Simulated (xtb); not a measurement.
**GFN0-xTB run of CHFI (SMILES F[CH]I)**

What is the vertical doublet–quartet gap of CHFI at GFN0-xTB? 

The calculation is run with xtb 6.7.1 later snapshot.

14 further runs of the same task are left out: 14 set aside as unsound or not needed.

## Step 1: The molecule

The species is CHFI (4 atoms), meant as a doublet with charge 0. SMILES: `F[CH]I`. The coordinates come from a GFN2-xTB relaxation.

Bond lengths: F1–C2 1.330 Å, C2–I3 2.051 Å, C2–H4 1.070 Å. Angles: F1–C2–I3 119.4°, F1–C2–H4 116.9°, I3–C2–H4 123.7°.

## Step 2: Energy and forces at GFN0-xTB

Input file coord:

```
$coord angs
    -0.0980300    -1.1627500     0.7470300  F
     0.1738200    -0.0216000     0.1204000  C
    -1.2184200     0.7826000    -1.1524500  I
     1.1426300     0.4017500     0.2850300  H
$end
```

The run is started by

```bash
xtb coord --grad --uhf 1 --gfn 0 --json -P 1 > xtb.out 2> xtb.err
```

Standard output:

```text
* xtb version 6.7.1
[...]
          :  # basis functions                  20          :
[...]
          :  # electrons                        19          :
[...]
 Zeroth order Hamiltonian       ...        0 min,  0.000 sec ( 22.728%)
[...]
         ::                     SUMMARY                     ::
         :::::::::::::::::::::::::::::::::::::::::::::::::::::
         :: total energy              -9.964164318866 Eh    ::
         :: gradient norm              0.020341904569 Eh/a0 ::
         :: HOMO-LUMO gap              2.337706732069 eV    ::
         ::.................................................::
         :: H0 energy                 -9.976348354042 Eh    ::
         :: repulsion energy           0.052322241548 Eh    ::
         :: electrostat energy        -0.026741819876 Eh    ::
         :: -> Gsolv                   0.000000000000 Eh    ::
         ::    -> Gsasa                0.000000000000 Eh    ::
         ::    -> Gshift               0.000000000000 Eh    ::
         :: dispersion energy         -0.000608122919 Eh    ::
         :: short-range corr.         -0.012788263576 Eh    ::
         :: add. restraining           0.000000000000 Eh    ::
         :: total charge               0.000000000000 e     ::
         :::::::::::::::::::::::::::::::::::::::::::::::::::::
[...]
        10        1.0000           -0.3385746              -9.2131 (HOMO)
        11                         -0.2526654              -6.8754 (LUMO)
[...]
     #   Z          covCN         q      C6AA      α(0)
     1   9          0.858    -0.199    11.272     3.867
     2   6          2.672     0.223    24.629     8.095
     3  53          1.037    -0.114   378.865    33.622
     4   1          0.928     0.090     1.881     2.145
[...]
     #   Z sym  total        # sym  WBO       # sym  WBO       # sym  WBO
 ---------------------------------------------------------------------------
     1   9      1.312 --     2      1.139     3      0.143
     2   6      3.438 --     3      1.356     1      1.139     4      0.942
     3  53      1.535 --     2      1.356     1      0.143
     4   1      1.008 --     2      0.942
 ---------------------------------------------------------------------------
[...]
          | TOTAL ENERGY               -9.964164318866 Eh   |
          | GRADIENT NORM               0.020341904569 Eh/α |
          | HOMO-LUMO GAP               2.337706732069 eV   |
           -------------------------------------------------
[...]
```

Standard error:

```text
normal termination of xtb
```

Wall time 0.022 s (1 thread of Arm Neoverse V1, shared host).

## Step 3: The quartet

Input file coord:

```
$coord
     -0.185249851997     -2.197279051409      1.411682106879  f
      0.328472194982     -0.040818084292      0.227523025405  c
     -2.302480104767      1.478899665132     -2.177814872325  i
      2.159257761781      0.759197470568      0.538628637302  h
$end
```

The run is started by

```bash
xtb coord --gfn 0 -u 3 --json --grad > xtb.out 2> xtb.err
```

Standard output:

```text
* xtb version 6.7.1
[...]
          :  # basis functions                  20          :
[...]
          :  # electrons                        19          :
[...]
 Zeroth order Hamiltonian       ...        0 min,  0.000 sec ( 20.930%)
[...]
         ::                     SUMMARY                     ::
         :::::::::::::::::::::::::::::::::::::::::::::::::::::
         :: total energy              -9.792175844682 Eh    ::
         :: gradient norm              0.123898540503 Eh/a0 ::
         :: HOMO-LUMO gap              3.708652080299 eV    ::
         ::.................................................::
         :: H0 energy                 -9.804359879856 Eh    ::
         :: repulsion energy           0.052322241546 Eh    ::
         :: electrostat energy        -0.026741819876 Eh    ::
         :: -> Gsolv                   0.000000000000 Eh    ::
         ::    -> Gsasa                0.000000000000 Eh    ::
         ::    -> Gshift               0.000000000000 Eh    ::
         :: dispersion energy         -0.000608122919 Eh    ::
         :: short-range corr.         -0.012788263576 Eh    ::
         :: add. restraining           0.000000000000 Eh    ::
         :: total charge              -0.000000000000 e     ::
         :::::::::::::::::::::::::::::::::::::::::::::::::::::
[...]
        11        1.0000           -0.2526654              -6.8754 (HOMO)
        12                         -0.1163750              -3.1667 (LUMO)
[...]
     #   Z          covCN         q      C6AA      α(0)
     1   9          0.858    -0.199    11.272     3.867
     2   6          2.672     0.223    24.629     8.095
     3  53          1.037    -0.114   378.865    33.622
     4   1          0.928     0.090     1.881     2.145
[...]
     #   Z sym  total        # sym  WBO       # sym  WBO       # sym  WBO
 ---------------------------------------------------------------------------
     1   9      1.298 --     2      1.118     3      0.150
     2   6      3.318 --     3      1.259     1      1.118     4      0.941
     3  53      1.454 --     2      1.259     1      0.150
     4   1      1.016 --     2      0.941
 ---------------------------------------------------------------------------
[...]
          | TOTAL ENERGY               -9.792175844682 Eh   |
          | GRADIENT NORM               0.123898540503 Eh/α |
          | HOMO-LUMO GAP               3.708652080299 eV   |
           -------------------------------------------------
[...]
```

Standard error:

```text
normal termination of xtb
```

It took 0.022 s on 1 thread of Arm Neoverse V1, shared host.

## Step 4: Results

Level: GFN0-xTB.

| quantity | value |
| --- | --- |
| doublet: total energy | -9.96416 Eh |
| doublet: dipole moment | 1.12 D |
| doublet: HOMO energy (partly filled) | -9.21 eV |
| doublet: LUMO energy | -6.88 eV |
| doublet: dispersion energy | -1.60 kJ/mol |
| doublet: largest force on an atom | 0.745 eV/Å |
| doublet: mean polarisability (D4 model) | 47.7 bohr³ |
| quartet: total energy | -9.79218 Eh |
| quartet: dipole moment | 0.68 D |
| quartet: HOMO energy (partly filled) | -6.88 eV |
| quartet: LUMO energy | -3.17 eV |
| quartet: dispersion energy | -1.60 kJ/mol |
| quartet: largest force on an atom | 5.279 eV/Å |
| quartet: mean polarisability (D4 model) | 47.7 bohr³ |
| vertical energy of the quartet above the doublet | 4.680 eV |

What this shows: The method runs without spin polarisation, so open shells lack the exchange term that lowers high spin: such gaps come out too high and can have the wrong sign. The largest force (doublet) is 0.75 eV/Å: the shape isn't a stationary point for this species at this level. At this shape the quartet lies 4.68 eV (108 kcal/mol) above the doublet.
